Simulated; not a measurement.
# K2C: a trial structure relaxed, part 2 of 3

The task: take a trial cell of K2C to zero force and stress.

DFT PBE, scalar-relativistic, plane waves, PAW.

## (4) Final relaxation

The input, input.yaml:

```yaml
crystal:
  lattice:
    - [4.67565359, 0.0, 0.0]
    - [-2.3378268, 4.04923479, 0.0]
    - [0.0, 0.0, 7.63534232]
  atoms:
    - { symbol: K, position: [0.33333333, 0.66666667, 0.0] }
    - { symbol: K, position: [0.66666667, 0.33333333, 0.5] }
    - { symbol: C, position: [0.33333333, 0.66666667, 0.375], spin: 2.18 }
basis:
  ecutwfc: 420
kpoints:
  mp_grid: { grid: [12, 12, 6] }
hamiltonian:
  xc: pbe
scf:
  occupations: { method: gaussian, width: 0.1 }
output:
  forces: true
  stress: true
  eigenvalues: true
  populations: true
  write_density: true
  write_potential: true
  elf: true
  volumetric_format: npy
magnetization:
  spin_polarized: true
relax:
  adjacent_minimum: "off"
  f_tol: 0.01
  max_steps: 80
  cell: { stress_tol: 0.05 }
```

Launch:

```
dft run input.yaml --threads 1 --pin off --max-ram 2048MiB --backend cpu --events-out ev --progress --plain --runs-dir out
```

Standard output:

```text
Warning: RAYON_NUM_THREADS=1 ignored (pool sized by the plan → 1); use --threads N
Engine: dft, x86_64-unknown-linux-gnu
Pseudopotentials: kind: paw
Pseudopotential: K, paw, valence charge 9, recommended cutoff 420 eV (normal), K.paw
Pseudopotential: C, paw, valence charge 4, recommended cutoff 420 eV (normal), C.paw
Functional definition: PBE
  parameter kappa = 0.804
  parameter beta = 0.06672455060314922
  exchange = pbe_x(kappa = kappa, mu = beta*pi^2/3)
  correlation = pbe_c(beta = beta)
Crystal: 3 atoms, lattice volume = 144.559 Å³
Basis set: ecut = 420 eV, 2803 PW (Γ), exchange–correlation on 64×64×108 points (8 copies of the dense FFT grid, shifted against one another)
Bands: 17, of which v1, the nominal top of the filled ones, is band 11 counted from 1 (10 counted from 0)
Symmetry: 6 space group operations
Space group: P3m1 (ITA 156), of the structure as read, at distance tolerance 5.2e-5 Å
Magnetic group: BNS 156.49 (UNI 1279), of the structure as read, at distance tolerance 5.2e-5 Å
k-points: 100 of 864 (time reversal used)
Non-local potential: K, projectors of the file, l = 0: 3, l = 1: 2, l = 2: 2
Non-local potential: C, projectors of the file, l = 0: 2, l = 1: 2, l = 2: 1
PAW form: soft (Blöchl's): semilocal exchange-correlation on the pseudo side does not see the compensation charge
PAW one-centre angular grid: K, 110 points (default); XC on 64 Gauss nodes
PAW one-centre angular grid: C, 110 points (default); XC on 64 Gauss nodes
Initial density: superposition of atomic densities (chi_scale 0.1, normalization cell, long waves kept (reshape's long-wave potential 0.22 eV rms))
Starting moments: Σ|m| = 2.18 μB on 1 of 3 sites
Initial wavefunctions: pseudopotential atomic-orbital guess
Functional: x = pbe(κ = 0.804, μ = 0.2195149727645171), c = pbe(β = 0.06672455060314922)
iter 1 solved again at ethr=1.78e-3 eV; its pass at ethr=3.10e-3 eV (dr2=3.92e-1 eV) is discarded
SCF iter   1: F=—  HF=-3321.806845 eV  |F-HF|=—  |Δ(HF+E_count)|=         —  Δρ=8.85e-3 (↑8.85e-3 ↓5.31e-3)  dr2=3.96e-1  dr2_m=2.65e-2  M=2.442 μB ∫|m|=2.637 μB  β_m=1.00  ethr=1.78e-3  ⟨swp⟩=1.0  Hψ=26513  notcnv=0
preconditioner: auto → Kerker (q_TF=auto, 1.994 Å⁻¹)  [metal: Δε(μ)=0.022 eV  Ē_g=3.679 eV  σ=0.100 eV  W_gap=0.12  n_scr=22 (ndim 8)  ℏωp=6.2 eV  f_vac=0.000  D(μ)=2.03/eV (n_scr^D=8)]
spin=Collinear: Kerker preconditioning applied to the charge; magnetization (m = ρ↑ − ρ↓) channel mixes plain (no charge-response kernel on spin).
SCF iter   2: F=—  HF=-3321.787937 eV  |F-HF|=—  |Δ(HF+E_count)|=   1.89e-2  Δρ=4.93e-3 (↑4.93e-3 ↓3.64e-3)  dr2=1.87e-1  dr2_m=3.04e-3  M=2.459 μB ∫|m|=2.744 μB  β_m=1.00  ethr=1.78e-3  ⟨swp⟩=2.0  Hψ=4531  notcnv=0
SCF iter   3: F=—  HF=-3321.770817 eV  |F-HF|=—  |Δ(HF+E_count)|=   1.71e-2  Δρ=2.09e-3 (↑2.09e-3 ↓1.72e-3)  dr2=3.56e-2  dr2_m=8.01e-4  M=2.493 μB ∫|m|=2.814 μB  β_m=1.00  ethr=8.51e-4  ⟨swp⟩=3.3  Hψ=6818  notcnv=0  defer=8
SCF iter   4: F=—  HF=-3321.784252 eV  |F-HF|=—  |Δ(HF+E_count)|=   1.34e-2  Δρ=1.44e-3 (↑1.39e-3 ↓1.44e-3)  dr2=1.40e-2  dr2_m=1.89e-4  M=2.514 μB ∫|m|=2.849 μB  β_m=1.00  ethr=1.62e-4  ⟨swp⟩=3.0  Hψ=6854  notcnv=0  defer=115
SCF iter   5: F=—  HF=-3321.793960 eV  |F-HF|=—  |Δ(HF+E_count)|=   9.71e-3  Δρ=7.19e-4 (↑7.19e-4 ↓4.63e-4)  dr2=4.25e-3  dr2_m=8.33e-5  M=2.521 μB ∫|m|=2.858 μB  β_m=0.30  ethr=6.38e-5  ⟨swp⟩=2.2  Hψ=4934  notcnv=0  defer=115
Mixer restart at iter 5: flushing history
spin-set hold released at iteration 5 (site moments contracting): the magnetisation degrees of freedom join the quasi-Newton model from the next iteration; the mixer history was flushed
SCF iter   6: F=—  HF=-3321.797047 eV  |F-HF|=—  |Δ(HF+E_count)|=   3.09e-3  Δρ=4.98e-4 (↑4.98e-4 ↓3.89e-4)  dr2=3.39e-3  dr2_m=3.09e-5  M=2.523 μB ∫|m|=2.859 μB  β_m=0.65  ethr=1.93e-5  ⟨swp⟩=1.0  Hψ=3325  notcnv=0  defer=115
SCF iter   7: F=—  HF=-3321.801006 eV  |F-HF|=—  |Δ(HF+E_count)|=   3.96e-3  Δρ=1.89e-4 (↑1.77e-4 ↓1.89e-4)  dr2=1.38e-3  dr2_m=1.86e-6  M=2.521 μB ∫|m|=2.862 μB  β_m=0.82  ethr=1.54e-5  ⟨swp⟩=2.0  Hψ=3928  notcnv=0  defer=115
SCF iter   8: F=—  HF=-3321.801398 eV  |F-HF|=—  |Δ(HF+E_count)|=   3.92e-4  Δρ=1.34e-4 (↑1.34e-4 ↓7.40e-5)  dr2=2.04e-4  dr2_m=4.96e-6  M=2.515 μB ∫|m|=2.861 μB  β_m=0.87  ethr=6.26e-6  ⟨swp⟩=2.0  Hψ=3811  notcnv=0  defer=115
SCF iter   9: F=—  HF=-3321.801429 eV  |F-HF|=—  |Δ(HF+E_count)|=   3.06e-5  Δρ=3.10e-5 (↑2.30e-5 ↓3.10e-5)  dr2=9.18e-6  dr2_m=1.93e-7  M=2.511 μB ∫|m|=2.858 μB  β_m=0.94  ethr=9.29e-7  ⟨swp⟩=2.0  Hψ=3789  notcnv=0  defer=115
SCF iter  10: F=—  HF=-3321.801462 eV  |F-HF|=—  |Δ(HF+E_count)|=   3.31e-5  Δρ=1.58e-5 (↑1.58e-5 ↓1.12e-5)  dr2=3.11e-6  dr2_m=3.20e-8  M=2.512 μB ∫|m|=2.858 μB  β_m=0.97  ethr=4.17e-8  ⟨swp⟩=2.0  Hψ=4827  notcnv=0  defer=115
SCF iter  11: F=—  HF=-3321.801463 eV  |F-HF|=—  |Δ(HF+E_count)|=   1.50e-6  Δρ=6.08e-6 (↑6.08e-6 ↓5.29e-6)  dr2=8.65e-7  dr2_m=1.17e-8  M=2.512 μB ∫|m|=2.857 μB  β_m=0.98  ethr=1.41e-8  ⟨swp⟩=2.0  Hψ=3788  notcnv=0  defer=115
SCF iter  12: F=—  HF=-3321.801463 eV  |F-HF|=—  |Δ(HF+E_count)|=   1.69e-7  Δρ=2.89e-6 (↑2.89e-6 ↓2.53e-6)  dr2=1.69e-7  dr2_m=1.37e-9  M=2.512 μB ∫|m|=2.857 μB  β_m=0.99  ethr=3.93e-9  ⟨swp⟩=2.1  Hψ=3816  notcnv=0  defer=115
iter 13 did not close the SCF: its close was put off until two iterations running show no level that it waits for move by more than its bar (scf_convergence_deferred on its scf_iter line)
SCF iter  13: F=-3321.801463 eV  HF=-3321.801463 eV  |F-HF|=1.70e-9  |Δ(HF+E_count)|=   6.88e-9  Δρ=1.12e-6 (↑1.08e-6 ↓1.12e-6)  dr2=1.70e-8  dr2_m=3.34e-10  M=2.512 μB ∫|m|=2.857 μB  β_m=1.00  ethr=4.55e-10  ⟨swp⟩=10.1  Hψ=21297  notcnv=0
iter 14 did not close the SCF: its close was put off until two iterations running show no level that it waits for move by more than its bar (scf_convergence_deferred on its scf_iter line)
SCF iter  14: F=-3321.801463 eV  HF=-3321.801463 eV  |F-HF|=8.32e-11  |Δ(HF+E_count)|=   1.11e-8  Δρ=3.63e-7 (↑3.63e-7 ↓3.30e-7)  dr2=1.80e-9  dr2_m=2.77e-11  M=2.512 μB ∫|m|=2.857 μB  β_m=1.00  ethr=7.73e-11  ⟨swp⟩=4.7  Hψ=16397  notcnv=0
SCF iter  15: F=-3321.801463 eV  HF=-3321.801463 eV  |F-HF|=1.34e-10  |Δ(HF+E_count)|=  7.15e-10  Δρ=1.50e-7 (↑1.50e-7 ↓1.37e-7)  dr2=2.39e-10  dr2_m=7.68e-12  M=2.512 μB ∫|m|=2.857 μB  ethr=8.18e-12  ⟨swp⟩=4.3  Hψ=15336  notcnv=0
SCF 1 converged in 15 iterations: F = -3321.801463 eV  dr2 = 2.39e-10
relax step   1: F+E_penalty+E_count = -3321.80146336 eV  Δ(F+E_penalty+E_count) = +0.000e0 eV  max|allowed force component| = 1.331e-1 eV/Å  Δτ_max = 0.0000 Å  P = +0.082 GPa  Ω = 144.559 Å³  (15 SCF iters, dr2 threshold 1.00e-7 eV, accepted)
[... from here on, the SCF cycles and remarks between the steps are left out ...]
relax step   2: F+E_penalty+E_count = -3321.81930889 eV  Δ(F+E_penalty+E_count) = -1.785e-2 eV  max|allowed force component| = 5.626e-2 eV/Å  Δτ_max = 0.1713 Å  P = +0.144 GPa  Ω = 149.016 Å³  energy of the carried Pulay correction = -8.820e-4 eV  (10 SCF iters, dr2 threshold 3.00e-7 eV, accepted)
relax step   3: F+E_penalty+E_count = -3321.82894369 eV  Δ(F+E_penalty+E_count) = -9.635e-3 eV  max|allowed force component| = 2.733e-2 eV/Å  Δτ_max = 0.0148 Å  P = +0.015 GPa  Ω = 150.317 Å³  energy of the carried Pulay correction = -1.134e-3 eV  (7 SCF iters, dr2 threshold 3.00e-7 eV, accepted)
relax step   4: F+E_penalty+E_count = -3321.85426231 eV  Δ(F+E_penalty+E_count) = -2.532e-2 eV  max|allowed force component| = 1.267e-1 eV/Å  Δτ_max = 0.0685 Å  P = -0.242 GPa  Ω = 150.931 Å³  energy of the carried Pulay correction = -1.253e-3 eV  (8 SCF iters, dr2 threshold 3.00e-7 eV, accepted)
relax step   5: F+E_penalty+E_count = -3321.88858774 eV  Δ(F+E_penalty+E_count) = -3.433e-2 eV  max|allowed force component| = 2.069e-1 eV/Å  Δτ_max = 0.0788 Å  P = -0.336 GPa  Ω = 147.763 Å³  energy of the carried Pulay correction = -6.367e-4 eV  (8 SCF iters, dr2 threshold 3.00e-7 eV, accepted)
relax step   6: F+E_penalty+E_count = -3321.93812410 eV  Δ(F+E_penalty+E_count) = -4.954e-2 eV  max|allowed force component| = 2.894e-1 eV/Å  Δτ_max = 0.0921 Å  P = -0.381 GPa  Ω = 143.673 Å³  energy of the carried Pulay correction = +1.785e-4 eV  (8 SCF iters, dr2 threshold 3.00e-7 eV, accepted)
relax step   7: F+E_penalty+E_count = -3321.99604640 eV  Δ(F+E_penalty+E_count) = -5.792e-2 eV  max|allowed force component| = 3.261e-1 eV/Å  Δτ_max = 0.1112 Å  P = -0.343 GPa  Ω = 139.027 Å³  energy of the carried Pulay correction = +1.133e-3 eV  (8 SCF iters, dr2 threshold 3.00e-7 eV, accepted)
relax step   8: F+E_penalty+E_count = -3322.03487587 eV  Δ(F+E_penalty+E_count) = -3.883e-2 eV  max|allowed force component| = 1.057e-1 eV/Å  Δτ_max = 0.1911 Å  P = -0.146 GPa  Ω = 134.653 Å³  energy of the carried Pulay correction = +2.061e-3 eV  (8 SCF iters, dr2 threshold 3.00e-7 eV, accepted)
relax step   9: F+E_penalty+E_count = -3322.05111415 eV  Δ(F+E_penalty+E_count) = -1.624e-2 eV  max|allowed force component| = 9.631e-3 eV/Å  Δτ_max = 0.0877 Å  P = +0.072 GPa  Ω = 130.723 Å³  energy of the carried Pulay correction = +2.920e-3 eV  (10 SCF iters, dr2 threshold 3.00e-7 eV, accepted)
relax step  10: F+E_penalty+E_count = -3322.05133264 eV  Δ(F+E_penalty+E_count) = -2.185e-4 eV  max|allowed force component| = 1.264e-3 eV/Å  Δτ_max = 0.0082 Å  P = +0.005 GPa  Ω = 131.574 Å³  energy of the carried Pulay correction = +2.732e-3 eV  (7 SCF iters, dr2 threshold 5.73e-8 eV, accepted)
relax step  11: F+E_penalty+E_count = -3322.05692879 eV  Δ(F+E_penalty+E_count) = -5.596e-3 eV  max|allowed force component| = 1.261e-3 eV/Å  Δτ_max = 0.0000 Å  P = +0.052 GPa  Ω = 131.574 Å³  stress off target by 8.31e-2 GPa  SCF on the basis re-selected at this cell (its energy is not comparable with the rows above)  (9 SCF iters)
relax step  12: F+E_penalty+E_count = -3322.05703582 eV  Δ(F+E_penalty+E_count) = -1.070e-4 eV  max|allowed force component| = 2.932e-4 eV/Å  Δτ_max = 0.0012 Å  P = +0.012 GPa  Ω = 132.237 Å³  energy of the carried Pulay correction = -1.470e-4 eV  (7 SCF iters, dr2 threshold 1.73e-8 eV, accepted)
relax step  13: F+E_penalty+E_count = -3322.05718249 eV  Δ(F+E_penalty+E_count) = -1.467e-4 eV  max|allowed force component| = 2.931e-4 eV/Å  Δτ_max = 0.0000 Å  P = +0.014 GPa  Ω = 132.237 Å³  stress off target by 2.24e-2 GPa  SCF on the basis re-selected at this cell (its energy is not comparable with the rows above)  (6 SCF iters)
basis re-selected at this cell: Δ(F+E_penalty+E_count) = -1.467e-4 eV, ΔP = +0.002 GPa vs the last step (what re-selecting the basis moved, of the pressure what is left beyond the Pulay correction that the steps carried, after the strain that the cell walked since its last selection, with what the two solves' SCF thresholds leave and, on support functions, any second-order correction that the steps lacked; it is no measure of the basis error at this ecutwfc). This SCF's stress stands 2.24e-2 GPa from its target on what of the cell is left free (relax.cell.stress_tol is 5.00e-2 GPa) and its largest allowed force component is 2.93e-4 eV/Å (relax.f_tol is 1.00e-2 eV/Å): within both
SCF converged after 6 iterations
Magnetization: 2.0782 μB (12.0391 up, 9.9609 down)
Absolute magnetization: 2.6883 μB (∫|ρ↑−ρ↓|, with the PAW one-centre terms)
Spin contamination: 0.2766 ħ² per cell (⟨S²⟩ above its minimum at these occupations)
Per-site moments (μB) at R_I (Å): [(0.012922797044092316, 1.21231339988704), (0.04123695595300456, 1.2138179111034861), (1.8341317397119747, 1.21231339988704)]
Free energy (F): -3322.057182 eV
Harris-Foulkes:  -3322.057182 eV  (|F-HF|=1.23e-11)
Internal energy: -3322.051211 eV  (E = F + TS)
E sigma→0 (E₀):  -3322.054197 eV
Entropy (-TS):   -0.005972 eV (-1.991 meV/atom)
Fermi energy:    2.223709 eV
--- Per-component energies (eV) ---
  E_band       = -273.790730
  E_kinetic    = 586.892080
  E_local      = -1596.565899  (includes V_loc(G=0)·N_el)
  E_nonlocal   = 53.870459
  E_hartree    = 564.734746
  E_xc         = -314.849984
  E_vxc        = -384.473742  (∫ρ·V_xc dr)
  E_paw        = -1661.679526  (= ΣΔE_a)
  E_vpaw       = -62.983098  (= ΣTr[D̂ρ^β])
  E_aug_tail   = -0.000003  (compensation charges beyond the density's cutoff)
  E_ewald      = -954.453083
  E_smearing   = -0.005972  (= −TS)
  E_closure    = 0.000000  (closes the sum)
  Σ components = -3322.057182   (vs F -3322.057182, Δ=0.00e0)
--- Forces (eV/Å), atoms counted from 1 ---
  atom   1  K      0.00000000     0.00000000     0.00029285
  atom   2  K      0.00000000     0.00000000    -0.00009753
  atom   3  C     -0.00000000     0.00000000    -0.00019612
  max |Σ_I F_I| component: 8.00e-7 eV/Å
--- Stress (GPa, compression-positive) ---
        0.022402      -0.000000       0.000000
       -0.000000       0.022402       0.000000
        0.000000       0.000000      -0.003139
  P = ⅓ Tr σ = 0.0139 GPa (0.139 kbar)
--- Band table (eV; the first three rows and the last of 200) ---
  k-point 0 ↑: bands = ["-29.2621", "-28.7374", "-12.8025", "-12.8025", "-12.7020", "-12.3250", "-12.1936", "-12.1936", "-7.3696", "0.9254", "0.9254", "0.9919", "1.7676", "6.2961", "6.5037", "6.5037", "6.7888"]
  k-point 1 ↑: bands = ["-29.2621", "-28.7375", "-12.8019", "-12.8019", "-12.7047", "-12.3314", "-12.1940", "-12.1940", "-7.3308", "0.7365", "0.9110", "0.9110", "2.0371", "5.5683", "6.4212", "6.4212", "7.1367"]
  k-point 2 ↑: bands = ["-29.2619", "-28.7376", "-12.8008", "-12.8008", "-12.7102", "-12.3438", "-12.1949", "-12.1949", "-7.2517", "0.3756", "0.8827", "0.8827", "2.5292", "4.6280", "6.3094", "6.3094", "7.5178"]
  k-point 99 ↓: bands = ["-29.2545", "-28.7024", "-12.8411", "-12.8311", "-12.6681", "-12.3327", "-12.1664", "-12.1657", "-4.4447", "2.2818", "2.5711", "2.7087", "3.6364", "3.6573", "5.9433", "6.1918", "6.2958"]
--- Relaxed structure (11 steps of the walk, 11 accepted, 2 SCFs on fresh bases) ---
  F+E_penalty+E_count = -3322.05718249 eV   max|allowed force component| = 2.931e-4 eV/Å   (the final SCF, on the basis selected at the relaxed cell)
  cell:  # Å, volume = 132.2368 Å³
    - [5.096713437980857, 3.1467142392393454e-9, -1.2119706988160628e-17]
    - [-2.548356721715563, 4.413883311527589, -1.2119706962239752e-17]
    - [-1.979148150570915e-17, -3.4279851524948047e-17, 5.878156684571481]
  atoms:
    - { symbol: K, position: [0.3333333333333333, 0.6666666666666667, -0.04168199544668705] }
    - { symbol: K, position: [0.6666666666666666, 0.3333333333333333, 0.4583407239392341] }
    - { symbol: C, position: [0.3333333333333333, 0.6666666666666667, 0.45834127150745296] }
--- Löwdin populations: 3 sites ---
  site symbol       q [e]    m [muB]
     0      K      8.5146    -0.2321
     1      K      8.4198    -0.1075
     2      C      4.9224     2.4045
  spilling = 0.006510 (of n_electrons = 22.000000)
```

Wall time 6.1 min (1 thread of Intel Xeon 6975P-C (Granite Rapids), shared host); peak memory 0.82 GiB.

Step by step:

```
step  E - E(step 1) (eV/cell)  largest force component (eV/Å)  pressure (GPa)  volume (Å³)
   1                   0.0000                          0.1331            0.08       144.56
   2                  -0.0178                          0.0563            0.14       149.02
   3                  -0.0275                          0.0273            0.02       150.32
   4                  -0.0528                          0.1267           -0.24       150.93
   5                  -0.0871                          0.2069           -0.34       147.76
   6                  -0.1367                          0.2894           -0.38       143.67
   7                  -0.1946                          0.3261           -0.34       139.03
   8                  -0.2334                          0.1057           -0.15       134.65
   9                  -0.2497                          0.0096            0.07       130.72
  10                  -0.2499                          0.0013            0.00       131.57
  11                  -0.2555                          0.0013            0.05       131.57
  12                  -0.2556                          0.0003            0.01       132.24
  13                  -0.2557                          0.0003            0.01       132.24
```

Step 1 is the start. Steps 11, 13 each repeat the geometry before them on a plane-wave basis chosen anew, so the energy can jump there without any move.

|  | before | after | change |
| --- | --- | --- | --- |
| a (Å) | 4.676 | 5.097 | +9.0 % |
| b (Å) | 4.676 | 5.097 | +9.0 % |
| c (Å) | 7.635 | 5.878 | -23.0 % |
| volume (Å³/atom) | 48.19 | 44.08 | -8.5 % |
| shortest distance (Å) | 2.863 | 2.939 | +2.6 % |
| space group (0.01 Å) | P3m1 | P-6m2 | changed |

Per atom:

```
atom  moment in the atom's sphere (μB)  Löwdin electrons
  K1                              0.01              8.51
  K2                              0.04              8.42
  C3                              1.83              4.92
```

Density in a lattice plane of the grid's cell (edges 5.10 and 5.88 Å, at 0.667 of the third edge), which holds K and C.

Ten even steps from ' ' (0.01 e/Å³) to '@' (4.19 e/Å³):
```
      ..==%%@@@@@@++::                  
      ..--**@@@@##==..                  
        ..--==++--::                    
            ......                      
                                        
                                        
                                        
            ....                        
        ....::::::..                    
        ..::------::                    
        ..--------::..                  
        ..::------..                    
          ..::::....                    
                                        
                                        
                                        
                                        
          ..::::..                      
        ::==****++::                    
      ..--##@@@@%%++..                  
```
Columns run along the first of these edges and rows up along the second, over one cell in 20 and 20 even steps from the bottom left corner. Atoms in the plane (fractional): K at (0.33, 0.96), C at (0.33, 0.46).

ELF in the same plane.

Ten even steps from '0' (0.02) to '9' (0.87):
```
01489976899620014520
00489999999510024420
00158999996200023420
00014678742000012321
00000111100000011111
01111111111111000000
02456677765431000000
03689999998741000000
03799999999841000000
03799854799851000000
03799721699851000000
03799976899851000000
03689999999741000000
03578999988631000000
02344555544321000000
00000000000000000000
00001233210000011111
00026899873100023321
00269999997300024420
00489988999610024420
```
Columns run along the first of these edges and rows up along the second, over one cell in 20 and 20 even steps from the bottom left corner. Atoms in the plane (fractional): K at (0.33, 0.96), C at (0.33, 0.46).

Both are smooth fields of the valence electrons: close to the nuclei they are not physical.

Spin density (up less down) in a lattice plane of the grid's cell (edges 5.10 and 5.88 Å, at 0.667 of the third edge), which holds K and C.

Ten even steps from '0' (-0.01 e/Å³) to '9' (0.96 e/Å³):
```
00000000000000000000
00000000000000000000
00000000000000000000
00000000000000000000
00000000000000000000
00000000000000000000
00000001000000000000
00001122110000000000
00012345421000000000
00013688742100000000
00013799842100000000
00013577631000000000
00011234321000000000
00000111110000000000
00000000000000000000
00000000000000000000
00000000000000000000
00000000000000000000
00000000000000000000
00000000000000000000
```
Columns run along the first of these edges and rows up along the second, over one cell in 20 and 20 even steps from the bottom left corner. Atoms in the plane (fractional): K at (0.33, 0.96), C at (0.33, 0.46).

The highest ELF values outside the cores: 0.87 in the shell around C, 0.8 Å from C.

(Part 2 of 3 ends here.)
